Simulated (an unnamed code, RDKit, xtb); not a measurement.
**C3H10NPSi2: which of the isomers drawn lies lowest?**

Which of a sample of isomers of C3H10NPSi2 is the most stable in the gas at 298.15 K, and what are its properties? The sample is small against all isomers, and the most stable one of this formula need not be in it.

The funnel: GFN2-xTB relaxations, single points with a density functional, relaxations at PBE0-D3(BJ)/def2-SVP, harmonic vibrations (at GFN2-xTB), and a last energy at a higher level. All values are calculated.

## (1) Possible bonding patterns

Isomers were taken from a list of plausible structures; this is a sample, not all of them. That gives 11 candidates.

Candidates are built by distance geometry, with a force field where one applies, in up to four conformers (letters a to d).

## (2) Cheap relaxation of all starts

All 38 starts are relaxed the same way. One of them, c560a (taken from a list of plausible isomers, embedded by distance geometry and MMFF94), in full:

The input, start.xyz:

```xyz
17
c560a
C      1.843845     2.608671    -2.003333
C      0.616924    -0.748765    -1.959383
C      1.174808    -1.765114    -2.237780
N      0.919305     1.982455    -1.036195
P     -1.367153     0.422184     0.425656
Si    -0.266146     0.844215    -1.417673
Si     2.040531    -3.353928    -2.722064
H      2.441983     3.390473    -1.532605
H      2.499096     1.844655    -2.470337
H      1.269562     3.086577    -2.775543
H      1.454767     1.618284    -0.249230
H     -1.122228     1.343943    -2.467429
H     -0.342304    -0.264670     1.089677
H     -2.116812    -0.686445    -0.001831
H      2.250190    -3.375420    -4.198784
H      3.376102    -3.420509    -2.007239
H      1.234155    -4.519265    -2.292329
```

Launch:

```console
$ xtb start.xyz --gfn 2 --opt
```

What it wrote, shortened:

```text
* xtb version 6.7.1
[...]
          :  # basis functions                  56          :
[...]
          :  # electrons                        40          :
[...]
          :  Hamiltonian                  GFN2-xTB          :
[...]
          :  net charge                          0          :
          :  unpaired electrons                  0          :
[...]
   *** convergence criteria satisfied after 14 iterations ***
[...]
   *** GEOMETRY OPTIMIZATION CONVERGED AFTER 26 ITERATIONS ***
[...]
   *** convergence criteria satisfied after 3 iterations ***
[...]
         ::                     SUMMARY                     ::
         :::::::::::::::::::::::::::::::::::::::::::::::::::::
         :: total energy             -20.362454172126 Eh    ::
         :: gradient norm              0.000949470103 Eh/a0 ::
         :: HOMO-LUMO gap              3.650292885120 eV    ::
         ::.................................................::
         :: SCC energy               -20.659117656638 Eh    ::
         :: -> isotropic ES            0.036249704487 Eh    ::
         :: -> anisotropic ES          0.001073032440 Eh    ::
         :: -> anisotropic XC          0.009712074969 Eh    ::
         :: -> dispersion             -0.012931940082 Eh    ::
         :: repulsion energy           0.296663484512 Eh    ::
         :: add. restraining           0.000000000000 Eh    ::
         :: total charge              -0.000000000000 e     ::
         :::::::::::::::::::::::::::::::::::::::::::::::::::::
[...]
        20        2.0000           -0.3707186             -10.0878 (HOMO)
        21                         -0.2365728              -6.4375 (LUMO)
[...]
     #   Z          covCN         q      C6AA      α(0)
     1   6          3.717    -0.028    21.189     6.576
     2   6          1.861    -0.111    34.241     9.452
     3   6          1.862    -0.120    34.497     9.487
     4   7          2.589    -0.314    28.108     7.874
     5  15          2.882    -0.296   174.239    23.719
     6  14          3.581     0.499    98.423    19.072
     7  14          3.635     0.452    98.840    19.069
     8   1          0.924     0.040     2.443     2.444
     9   1          0.924     0.025     2.665     2.553
    10   1          0.925     0.031     2.574     2.509
    11   1          0.861     0.155     1.367     1.831
    12   1          0.916    -0.066     4.503     3.319
    13   1          0.977     0.029     2.596     2.518
    14   1          0.977     0.015     2.799     2.614
[...]
     #   Z sym  total        # sym  WBO       # sym  WBO       # sym  WBO
 ---------------------------------------------------------------------------
     1   6      3.983 --     4      1.044    10      0.995     8      0.981
                             9      0.980
     2   6      3.955 --     3      2.826     6      0.923
     3   6      3.937 --     2      2.826     7      0.930
     4   7      3.281 --     6      1.132     1      1.044    11      0.957
     5  15      3.008 --    14      0.994    13      0.985     6      0.855
     6  14      3.849 --     4      1.132     2      0.923    12      0.856
                             5      0.855
     7  14      3.688 --     3      0.930    17      0.893    16      0.893
                            15      0.893
     8   1      0.998 --     1      0.981
     9   1      0.999 --     1      0.980
    10   1      0.999 --     1      0.995
[...]
molecular dipole:
                 x           y           z       tot (Debye)
 q only:        0.667      -0.010      -0.729
   full:        0.721      -0.218      -0.534       2.347
molecular quadrupole (traceless):
[...]
          | TOTAL ENERGY              -20.362454172126 Eh   |
          | GRADIENT NORM               0.000949470103 Eh/α |
          | HOMO-LUMO GAP               3.650292885120 eV   |
           -------------------------------------------------
[...]
```

## (3) Distinct minima at GFN2-xTB

38 of the 38 relaxations converged. 38 distinct structures remain, the lowest 22 here:

```
label  start                SMILES after     spin  energy (kcal/mol)
c029b  drawn        P[SiH2]N1C=C[SiH2]C1  singlet                0.0
c349c  drawn     C=C/C=P/N([SiH3])[SiH3]  singlet                0.0
c349a  drawn     C=C/C=P/N([SiH3])[SiH3]  singlet                0.6
c349b  drawn     C=C/C=P/N([SiH3])[SiH3]  singlet                2.0
c029a  drawn        P[SiH2]N1C=C[SiH2]C1  singlet                2.3
c397a  drawn  CC#C[Si@@H](N)[P@@H][SiH3]  singlet               28.0
c397c  drawn  CC#C[Si@@H](N)[P@@H][SiH3]  singlet               28.3
c397b  drawn  CC#C[Si@@H](N)[P@@H][SiH3]  singlet               29.4
c560a  drawn        CN[Si@H](P)C#C[SiH3]  singlet               36.2
c560b  drawn        CN[Si@H](P)C#C[SiH3]  singlet               37.0
c619d  drawn        C[SiH2][Si@H](P)CC#N  singlet               38.1
c619c  drawn        C[SiH2][Si@H](P)CC#N  singlet               38.3
c619b  drawn        C[SiH2][Si@H](P)CC#N  singlet               38.5
c560c  drawn        CN[Si@H](P)C#C[SiH3]  singlet               38.7
c619a  drawn        C[SiH2][Si@H](P)CC#N  singlet               39.2
c191a  drawn        C[Si@H](P)C#C[SiH2]N  singlet               41.0
c191b  drawn        C[Si@H](P)C#C[SiH2]N  singlet               41.0
c191c  drawn        C[Si@H](P)C#C[SiH2]N  singlet               41.2
c191d  drawn        C[Si@H](P)C#C[SiH2]N  singlet               41.9
c751c  drawn  C#C[Si@@](C)(N)[P@H][SiH3]  singlet               42.3
c751b  drawn  C#C[Si@@](C)(N)[P@H][SiH3]  singlet               42.5
c751a  drawn  C#C[Si@@](C)(N)[P@H][SiH3]  singlet               42.8
```

## (4) Second filter: single points

A choice of the minima (the low ones first, few conformers of a pattern, up to a cap) and the lowest that fell apart get a single point at r2SCAN-D4/def2-SVP on the tight-binding geometry, and one at HF/STO-3G for comparison. The lowest singlets are also tried as triplets at the same geometry (label ending in t). Within 30 kcal/mol but not screened, among others: c349b, c397b. The first, c029b:

The input, input.yaml:

```yaml
crystal:
  periodic: [false, false, false]
  atoms:
    - {symbol: C, position_ang: [-0.416581, -0.416180, 1.899275]}
    - {symbol: C, position_ang: [-1.025690, 0.603560, 1.273261]}
    - {symbol: C, position_ang: [1.456761, 0.066044, 0.528071]}
    - {symbol: "N", position_ang: [0.865751, -0.757946, 1.577129]}
    - {symbol: P, position_ang: [3.779718, -1.936983, 1.507860]}
    - {symbol: Si, position_ang: [1.716949, -2.039859, 2.359719]}
    - {symbol: Si, position_ang: [0.130376, 1.358034, 0.029155]}
    - {symbol: H, position_ang: [3.497065, -2.673770, 0.372851]}
    - {symbol: H, position_ang: [4.223684, -3.053344, 2.188587]}
    - {symbol: H, position_ang: [1.799366, -1.805586, 3.808715]}
    - {symbol: H, position_ang: [1.021563, -3.316754, 2.123144]}
    - {symbol: H, position_ang: [-0.867725, -1.020865, 2.672961]}
    - {symbol: H, position_ang: [-2.033661, 0.884929, 1.518222]}
    - {symbol: H, position_ang: [0.580432, 2.730178, 0.290983]}
    - {symbol: H, position_ang: [-0.242540, 1.229130, -1.384854]}
    - {symbol: H, position_ang: [2.371587, 0.526941, 0.905849]}
    - {symbol: H, position_ang: [1.748886, -0.573645, -0.307834]}
basis:
  gaussian:
    orbitals: def2-SVP
hamiltonian:
  xc: r2scan
  dispersion: d4
scf:
  lower_state_search: off
```

Launch:

```console
$ dft run input.yaml --threads 4 --pin off --max-ram 7830MiB --events-out events.jsonl --progress --plain --runs-dir runs
```

What it wrote, shortened:

```text
Warning: RAYON_NUM_THREADS=4 ignored (pool sized by the plan → 4); use --threads N
Functional definition: r2SCAN
  name "r2SCAN"
[...]
1825 factors; their error is unknown
[...]
mean field -29791.55603407 eV, -1094.8194908102 hartree, gradient 1.4e-6 eV, S^2 0.000000; 0 other end points of the search recorded, 0 dependent functions left out
reference -29791.55604730 eV, -1094.8194912965 hartree; 39, 39 occupied and 121, 121 virtual orbitals, 1825 factors
Total energy: -29791.69850622 eV, -1094.8247265651 hartree
Checks for a lower state left out: stability, starts, cluster_reference, orbital_swaps, neighbouring_geometries, increment
```

Wall time 2.9 s (4 threads of Arm Neoverse V1, shared host); peak memory 0.23 GiB.

Relative energies in kcal/mol, each column from its lowest structure that stays in one piece:

```
 label                      SMILES     spin  GFN2-xTB  HF/STO-3G  r2SCAN-D4/def2-SVP
 c029a        P[SiH2]N1C=C[SiH2]C1  singlet       2.3        0.0                 0.0
 c029b        P[SiH2]N1C=C[SiH2]C1  singlet       0.0        1.6                 1.3
 c397a  CC#C[Si@@H](N)[P@@H][SiH3]  singlet      28.0       23.9                 7.6
 c397c  CC#C[Si@@H](N)[P@@H][SiH3]  singlet      28.3       25.7                 8.1
 c349c     C=C/C=P/N([SiH3])[SiH3]  singlet       0.0       47.4                11.0
 c349a     C=C/C=P/N([SiH3])[SiH3]  singlet       0.6       47.2                12.5
c029at        P[SiH2]N1C=C[SiH2]C1  triplet         –          –                85.1
c397at  CC#C[Si@@H](N)[P@@H][SiH3]  triplet         –          –               119.5
```

Measured from c029a, GFN2-xTB misplaces c397a by 18 kcal/mol against r2SCAN-D4/def2-SVP, so minima dropped on its energies alone could hide the lowest isomer.

## (5) Third filter: density-functional geometries

3 candidates are relaxed at PBE0-D3(BJ)/def2-SVP (chosen among the lowest in one piece, one conformer a pattern). The first, c029a:

The input, input.yaml:

```yaml
crystal:
  periodic: [false, false, false]
  atoms:
    - {symbol: C, position_ang: [0.070642, -1.538043, 1.092244]}
    - {symbol: C, position_ang: [1.252894, -1.730861, 1.698995]}
    - {symbol: C, position_ang: [1.330375, -0.769997, -0.763686]}
    - {symbol: "N", position_ang: [0.019735, -1.035483, -0.178944]}
    - {symbol: P, position_ang: [-1.318967, 0.840682, -2.562953]}
    - {symbol: Si, position_ang: [-1.442502, -0.846636, -1.089100]}
    - {symbol: Si, position_ang: [2.636365, -1.234848, 0.563721]}
    - {symbol: H, position_ang: [-0.605610, 1.696388, -1.744146]}
    - {symbol: H, position_ang: [-0.175301, 0.392739, -3.195431]}
    - {symbol: H, position_ang: [-2.506736, -0.556535, -0.128037]}
    - {symbol: H, position_ang: [-1.736253, -2.062465, -1.865035]}
    - {symbol: H, position_ang: [-0.889615, -1.750269, 1.539588]}
    - {symbol: H, position_ang: [1.306352, -2.115543, 2.701054]}
    - {symbol: H, position_ang: [3.524595, -2.300859, 0.084452]}
    - {symbol: H, position_ang: [3.440815, -0.072467, 0.959543]}
    - {symbol: H, position_ang: [1.382620, 0.282899, -1.052940]}
    - {symbol: H, position_ang: [1.441996, -1.356570, -1.678360]}
basis:
  gaussian: {orbitals: def2-SVP}
magnetization: {spin_polarized: false}
hamiltonian: {xc: pbe0, dispersion: d3bj}
scf: {lower_state_search: off}
relax: {f_tol: 0.006}
```

Launch:

```console
$ dft run input.yaml --threads 4 --pin off --max-ram 7830MiB --events-out events.jsonl --progress --plain --runs-dir runs
```

What it wrote, shortened:

```text
Warning: RAYON_NUM_THREADS=4 ignored (pool sized by the plan → 4); use --threads N
[...]
Functional definition: PBE0
  name "PBE0"
[...]
1731 factors; integrals over basis functions are off by at most 3.6e-4 eV
[...]
mean field -29780.80360519 eV, -1094.4243463371 hartree, gradient 1.8e-6 eV, S^2 0.000000; 0 other end points of the search recorded, 0 dependent functions left out
[...]
reference -29780.80363886 eV, -1094.4243475744 hartree; 39, 39 occupied and 121, 121 virtual orbitals, 1731 factors
relax step   1: F+E_penalty+E_count = -29781.28990129 eV  Δ(F+E_penalty+E_count) = +0.000e0 eV  max|allowed force component| = 1.401e0 eV/Å  Δτ_max = 0.0000 Å  (16 SCF iters, accepted)
[...]
relax step   5: F+E_penalty+E_count = -29781.47998482 eV  Δ(F+E_penalty+E_count) = -2.438e-2 eV  max|allowed force component| = 1.865e-1 eV/Å  Δτ_max = 0.2000 Å  (19 SCF iters, accepted)
[...]
Atom 8 at    -0.261152     1.128649    -2.723325 Å, force     0.000203     0.000162    -0.001095 eV/Å
Atom 9 at    -2.522081    -1.231479    -0.423804 Å, force    -0.000534    -0.000760     0.000600 eV/Å
Atom 10 at    -1.303308    -1.913736    -2.452125 Å, force    -0.000243     0.000374    -0.000223 eV/Å
Atom 11 at    -0.902014    -1.244009     1.534360 Å, force    -0.002830     0.000274    -0.000000 eV/Å
Atom 12 at     1.234316    -1.392209     2.847919 Å, force     0.000400     0.000011     0.004539 eV/Å
Atom 13 at     3.461344    -2.595117     0.487969 Å, force     0.000541     0.000291     0.000136 eV/Å
Atom 14 at     3.600151    -0.199310     0.605058 Å, force     0.000246     0.000718     0.000133 eV/Å
Atom 15 at     1.586548    -0.260801    -1.491626 Å, force    -0.000646     0.000400     0.000215 eV/Å
Atom 16 at     1.520040    -2.028694    -1.647837 Å, force    -0.000229    -0.001125    -0.000616 eV/Å
Dipole moment:    -0.025535    -0.019653    -0.038998 e Å
Checks for a lower state left out: stability, starts, cluster_reference, orbital_swaps, neighbouring_geometries, increment
```

It took 62 s on 4 threads of Arm Neoverse V1, shared host; peak memory 0.46 GiB.

Energy change by step (eV): 0.0000, -0.1459, -0.1635, -0.1657, -0.1901, -0.1984, -0.2015, -0.2037, -0.2097, -0.2119, -0.2131, -0.2146, -0.2152, -0.2153, -0.2156, -0.2157, -0.2158, -0.2158, -0.2158.

After the run. Some bond lengths: C1–C2 1.355 Å, C1–N4 1.382 Å, C3–N4 1.468 Å, N4–Si6 1.752 Å, P5–Si6 2.266 Å, C2–Si7 1.845 Å, C3–Si7 1.922 Å, P5–H8 1.429 Å, P5–H9 1.429 Å, Si6–H10 1.491 Å, Si6–H11 1.494 Å, C1–H12 1.097 Å, C2–H13 1.090 Å, Si7–H14 1.498 Å, Si7–H15 1.498 Å, C3–H16 1.104 Å. Some angles: C1–C2–Si7 107.8°, C2–C1–N4 121.3°, C1–N4–C3 114.5°, C1–N4–Si6 124.6°, C3–N4–Si6 120.5°, N4–C3–Si7 104.8°, N4–Si6–P5 115.7°, C2–Si7–C3 91.5°, C1–C2–H13 120.6°, Si7–C2–H13 131.6°.

## (6) The relaxed candidates

```
label     spin  r2SCAN-D4/def2-SVP (kcal/mol)  PBE0-D3(BJ)/def2-SVP, relaxed (kcal/mol)     time
c029a  singlet                            0.0                                       0.0     62 s
c397a  singlet                            7.6                                      10.8  2.4 min
c349c  singlet                           11.0                                      13.4  2.2 min
```

c029a: Some bond lengths: C1–C2 1.355 Å, C1–N4 1.382 Å, C3–N4 1.468 Å, N4–Si6 1.752 Å, P5–Si6 2.266 Å, C2–Si7 1.845 Å, C3–Si7 1.922 Å, P5–H8 1.429 Å, P5–H9 1.429 Å, Si6–H10 1.491 Å, Si6–H11 1.494 Å, C1–H12 1.097 Å, C2–H13 1.090 Å, Si7–H14 1.498 Å, Si7–H15 1.498 Å, C3–H16 1.104 Å. Some angles: C1–C2–Si7 107.8°, C2–C1–N4 121.3°, C1–N4–C3 114.5°, C1–N4–Si6 124.6°, C3–N4–Si6 120.5°, N4–C3–Si7 104.8°, N4–Si6–P5 115.7°, C2–Si7–C3 91.5°, C1–C2–H13 120.6°, Si7–C2–H13 131.6°.

c397a: Bond lengths: C1–C2 1.450 Å, C2–C3 1.221 Å, C3–Si6 1.837 Å, N4–Si6 1.726 Å, P5–Si6 2.257 Å, P5–Si7 2.262 Å, C1–H8 1.101 Å, C1–H9 1.102 Å, C1–H10 1.101 Å, Si6–H11 1.492 Å, N4–H12 1.015 Å, N4–H13 1.015 Å, P5–H14 1.429 Å, Si7–H15 1.492 Å, Si7–H16 1.496 Å, Si7–H17 1.495 Å. Some angles: C1–C2–C3 179.7°, C2–C3–Si6 176.5°, C3–Si6–N4 116.7°, C3–Si6–P5 104.1°, N4–Si6–P5 107.3°, Si6–P5–Si7 95.4°, C2–C1–H8 111.0°, C2–C1–H9 110.7°, C2–C1–H10 111.1°, C3–Si6–H11 107.9°.

c349c: Bond lengths: C1–C2 1.345 Å, C2–C3 1.446 Å, C3–P5 1.680 Å, N4–P5 1.721 Å, N4–Si6 1.765 Å, N4–Si7 1.769 Å, C1–H8 1.094 Å, C1–H9 1.092 Å, C2–H10 1.098 Å, C3–H11 1.098 Å, Si6–H12 1.493 Å, Si6–H13 1.493 Å, Si6–H14 1.493 Å, Si7–H15 1.494 Å, Si7–H16 1.491 Å, Si7–H17 1.494 Å. Some angles: C1–C2–C3 124.8°, C2–C3–P5 120.2°, C3–P5–N4 106.5°, P5–N4–Si6 124.4°, P5–N4–Si7 117.4°, Si6–N4–Si7 118.2°, C1–C2–H10 118.5°, C3–C2–H10 116.7°, C2–C1–H8 121.4°, C2–C1–H9 121.3°.

## (7) Vibrations and thermal terms

The lowest few in one piece go on as finalists. In this search the thermal terms come from GFN2-xTB at its own nearest minimum. The first, c029a:

The input, start.xyz:

```xyz
17
c029a
C      0.087736    -1.256435     1.061793
C      1.246291    -1.330707     1.760139
C      1.417967    -1.196979    -0.930428
N      0.084014    -1.203345    -0.318761
P     -1.588579     1.106952    -2.193528
Si    -1.346755    -0.962279    -1.301599
Si     2.637163    -1.345319     0.547535
H     -1.220276     1.766950    -0.980774
H     -0.261152     1.128649    -2.723325
H     -2.522081    -1.231479    -0.423804
H     -1.303308    -1.913736    -2.452125
H     -0.902014    -1.244009     1.534360
H      1.234316    -1.392209     2.847919
H      3.461344    -2.595117     0.487969
H      3.600151    -0.199310     0.605058
H      1.586548    -0.260801    -1.491626
H      1.520040    -2.028694    -1.647837
```

Launch:

```console
$ xtb start.xyz --gfn 2 --ohess tight
```

What it wrote, shortened:

```text
* xtb version 6.7.1
[...]
          :  # basis functions                  56          :
[...]
          :  # electrons                        40          :
[...]
          :  Hamiltonian                  GFN2-xTB          :
[...]
          :  net charge                          0          :
          :  unpaired electrons                  0          :
[...]
   *** convergence criteria satisfied after 14 iterations ***
[...]
   *** GEOMETRY OPTIMIZATION CONVERGED AFTER 42 ITERATIONS ***
[...]
   *** convergence criteria satisfied after 3 iterations ***
[...]
         ::                     SUMMARY                     ::
         :::::::::::::::::::::::::::::::::::::::::::::::::::::
         :: total energy             -20.416514128840 Eh    ::
         :: gradient norm              0.000231340532 Eh/a0 ::
         :: HOMO-LUMO gap              3.718701220952 eV    ::
         ::.................................................::
         :: SCC energy               -20.667766416699 Eh    ::
         :: -> isotropic ES            0.033407140325 Eh    ::
         :: -> anisotropic ES          0.004496695578 Eh    ::
         :: -> anisotropic XC          0.006327587698 Eh    ::
         :: -> dispersion             -0.015602162274 Eh    ::
         :: repulsion energy           0.251252287859 Eh    ::
         :: add. restraining           0.000000000000 Eh    ::
         :: total charge              -0.000000000000 e     ::
         :::::::::::::::::::::::::::::::::::::::::::::::::::::
[...]
        20        2.0000           -0.3567151              -9.7067 (HOMO)
        21                         -0.2200554              -5.9880 (LUMO)
[...]
molecular dipole:
                 x           y           z       tot (Debye)
 q only:        0.388      -0.497       0.444
   full:        0.329      -0.363       0.292       1.449
molecular quadrupole (traceless):
[...]
          | TOTAL ENERGY              -20.416514128851 Eh   |
          | TOTAL ENTHALPY            -20.289837293621 Eh   |
          | TOTAL FREE ENERGY         -20.336807561952 Eh   |
          | GRADIENT NORM               0.000231256297 Eh/α |
[...]
```

Hardware: 4 threads of Arm Neoverse V1, shared host.

## (8) Zero-point energy and free-energy terms

As xtb prints them, at 298.15 K, with its own treatment of low modes:

```csv
label,SMILES,spin,lowest mode (cm⁻¹),zero-point (kcal/mol),G − E (kcal/mol)
c029a,P[SiH2]N1C=C[SiH2]C1,singlet,23,72.4,50.0
c397a,CC#C[Si@@H](N)[P@@H][SiH3],singlet,11,71.5,46.5
c349c,C=C/C=P/N([SiH3])[SiH3],singlet,22i,70.4,47.9
```

c349c keeps an imaginary mode, a small one that points to a nearly free motion; the harmonic terms are rough for it.

(Part 1 of 2 ends here.)
